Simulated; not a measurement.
# Lr²⁺ in [Rn] 5f14 7s0.5 6f0.5: an all-electron calculation

What are the levels of the lawrencium ion Lr2+, how large are its shells, and how does its energy divide?

Method: scalar-relativistic Kohn-Sham, BLYP, spin-polarised, spherical densities, finite nucleus; open shells are filled with parallel spins first. Code: a radial shooting solver on a logarithmic mesh, Libxc functionals.

### 1 What is computed

```
element            : lawrencium (Z = 103)
charge             : +2
electrons          : 101
configuration      : [Rn] 5f14 7s0.5 6f0.5
nuclear rms radius : 5.9465 fm
```

In the logs a row gives level, spin channel, occupation and eigenvalue; Etot, Ekin, Encl (electron-nucleus), Eh (Hartree) and Exc are energies, all in hartree; err is the last residual, it the number of iterations.

### 2 The run

Settings of this run:

```text
Z 103
configuration [Rn] 5f14 7s0.5 6f0.5
relativity scalar-relativistic
functional b88,lyp
spin polarised
nucleus finite rms 5.9465 fm
c 137.035999084
```

On the command line:

```sh
python run_ks.py task.json out
```

The same process makes all the runs of this session.

Output:

```text
1s      1   1.0000       -5651.23151587
2s      1   1.0000       -1106.33063660
2p      1   3.0000        -876.51311388
3s      1   1.0000        -289.51120886
3p      1   3.0000        -227.28743316
3d      1   5.0000        -182.51286238
4s      1   1.0000         -78.87396912
4p      1   3.0000         -58.65223665
4d      1   5.0000         -41.58818360
4f      1   7.0000         -24.66684584
5s      1   1.0000         -18.96200776
5p      1   3.0000         -12.41259341
5d      1   5.0000          -6.48323695
5f      1   7.0000          -1.10639963
6s      1   1.0000          -3.27364926
6p      1   3.0000          -1.76717386
7s      1   0.5000          -0.73138746
6f      1   0.5000          -0.20637100
1s      2   1.0000       -5651.23127579
2s      2   1.0000       -1106.33050000
2p      2   3.0000        -876.51299391
3s      2   1.0000        -289.51110360
3p      2   3.0000        -227.28733211
3d      2   5.0000        -182.51275687
4s      2   1.0000         -78.87379469
4p      2   3.0000         -58.65203798
4d      2   5.0000         -41.58796537
4f      2   7.0000         -24.66664356
5s      2   1.0000         -18.96174583
5p      2   3.0000         -12.41230465
5d      2   5.0000          -6.48279455
5f      2   7.0000          -1.10521964
6s      2   1.0000          -3.27240428
6p      2   3.0000          -1.76393370
7s      2   0.0000          -0.71995957
6f      2   0.0000          -0.18659180
Etot -37492.47923033129
Ekin 46606.417700064194
Encl -97164.0032180786
Eh 13647.98817826516
Exc -582.8818905820552
err 1.064085608431471e-08
it 17
```

Residual by iteration: 2.5e+01, 1.2e+01, 1.9e+00, 1.1e+00, 2.3e-01, 4.8e-02, 8.0e-03, 4.5e-03, 4.7e-04, 1.4e-04, 2.5e-05, 1.9e-06, 4.6e-07, 8.7e-08, 2.5e-08, 1.1e-08, 1.1e-08.

### 3 Radial structure

Sizes of the orbitals, from the radial functions (bohr):

```
  level  occupation  energy (eV)      <r>  outermost maximum (interpolated)  90 % within  nodes
  1s up           1      -153778  0.01143                           0.00649       0.0215      0
1s down           1      -153778  0.01143                           0.00649       0.0215      0
  2s up           1       -30105  0.04790                            0.0402       0.0753      1
2s down           1       -30105  0.04790                            0.0402       0.0753      1
  2p up           3       -23851  0.04633                            0.0357       0.0761      0
2p down           3       -23851  0.04633                            0.0357       0.0761      0
  3s up           1      -7878.0   0.1241                             0.115        0.183      2
3s down           1      -7878.0   0.1241                             0.115        0.183      2
  3p up           3      -6184.8   0.1312                             0.121        0.196      1
3p down           3      -6184.8   0.1312                             0.121        0.196      1
  3d up           5      -4966.4   0.1201                            0.0992        0.186      0
3d down           5      -4966.4   0.1201                            0.0992        0.186      0
  4s up           1      -2146.3   0.2658                             0.254        0.380      3
4s down           1      -2146.3   0.2658                             0.254        0.380      3
  4p up           3      -1596.0   0.2917                             0.278        0.420      2
4p down           3      -1596.0   0.2917                             0.278        0.420      2
  4d up           5      -1131.7   0.3012                             0.280        0.444      1
4d down           5      -1131.7   0.3012                             0.280        0.444      1
  4f up           7      -671.22   0.2897                             0.238        0.443      0
4f down           7      -671.21   0.2897                             0.238        0.443      0
  5s up           1      -515.98   0.5352                             0.514        0.753      4
5s down           1      -515.98   0.5352                             0.514        0.753      4
  5p up           3      -337.76   0.6103                             0.579        0.866      3
5p down           3      -337.76   0.6103                             0.579        0.866      3
  5d up           5      -176.42   0.7019                             0.643         1.02      2
5d down           5      -176.41   0.7019                             0.643         1.02      2
  6s up           1      -89.081    1.172                              1.07         1.67      5
6s down           1      -89.047    1.171                              1.07         1.67      5
  6p up           3      -48.087    1.495                              1.31         2.16      4
6p down           3      -47.999    1.492                              1.31         2.16      4
  5f up           7      -30.107   0.9861                             0.763         1.57      1
5f down           7      -30.075   0.9848                             0.762         1.56      1
  7s up         0.5      -19.902    2.941                              2.64         4.20      6
7s down           0      -19.591    2.935                              2.64         4.18      6
  6f up         0.5       -5.616    6.026                              5.33         8.85      2
```

The radial density on a logarithmic grid:

```
r (bohr)  4πr²ρ (e/bohr)
0.000486           17.30
0.000804           31.97
 0.00133           56.07
 0.00220           90.95
 0.00365           130.5
 0.00604           154.7
  0.0101           144.2
  0.0167           137.1
  0.0276           192.4
  0.0457           193.5
  0.0756           177.6
   0.125           184.6
   0.207           145.4
   0.343           97.85
   0.568           57.72
   0.940           30.39
    1.57           9.488
    2.60           1.057
    4.30          0.1546
    7.12         0.07153
```

Electron localisation function: r (bohr), ELF and a bar.

```
 0.000486  1.00 ##############################
 0.000804  1.00 ##############################
  0.00133  1.00 ##############################
  0.00220  1.00 ##############################
  0.00365  0.99 ##############################
  0.00604  0.96 #############################
   0.0101  0.67 ####################
   0.0167  0.34 ##########
   0.0276  0.68 ####################
   0.0457  0.61 ##################
   0.0756  0.44 #############
    0.125  0.63 ###################
    0.207  0.50 ###############
    0.343  0.52 ################
    0.568  0.60 ##################
    0.940  0.47 ##############
     1.57  0.50 ###############
     2.60  0.10 ###
     4.30  0.01 
     7.12  0.01
```

Slater integrals of the outer shells (eV):

```
integral  shells  value
      F0  6f, 6f  4.075
      F2  6f, 6f  2.215
      F4  6f, 6f  1.466
      F6  6f, 6f  1.080
      F0  6f, 7s  5.002
      G3  6f, 7s  0.957
      F0  6f, 5f  5.222
      F2  6f, 5f  0.390
      F4  6f, 5f  0.112
      F6  6f, 5f  0.063
```

X-ray form factor f at sin θ/λ (1/Å): 0.05: 99.79, 0.15: 93.10, 0.25: 83.74, 0.4: 70.02, 0.6: 56.45, 1: 40.46, 1.5: 29.18.

### 4 Summary of results

```
                        quantity                   value
                    total energy     -37492.4792 hartree
exchange-correlation share of it                  1.55 %
                            −T/E                  1.2431
          highest occupied level        6f up, -5.616 eV
    most extended occupied level  6f up, <r> = 6.03 bohr
 radius at density 0.001 e/bohr³               3.92 bohr
    maxima of the radial density                       5
```

What this shows: 7 principal shells are occupied and 5 maxima appear in the radial density; where shells overlap, one shows as a shoulder or not at all. −T/E is 1.243: with relativity the kinetic term as defined here no longer equals −E. This is not the tabulated ground configuration, so its levels and sizes aren't those of the ground state, and no measured value stands beside it.

Timing: the run behind this needed 0.38 s (wall time) on one thread (processor not recorded).
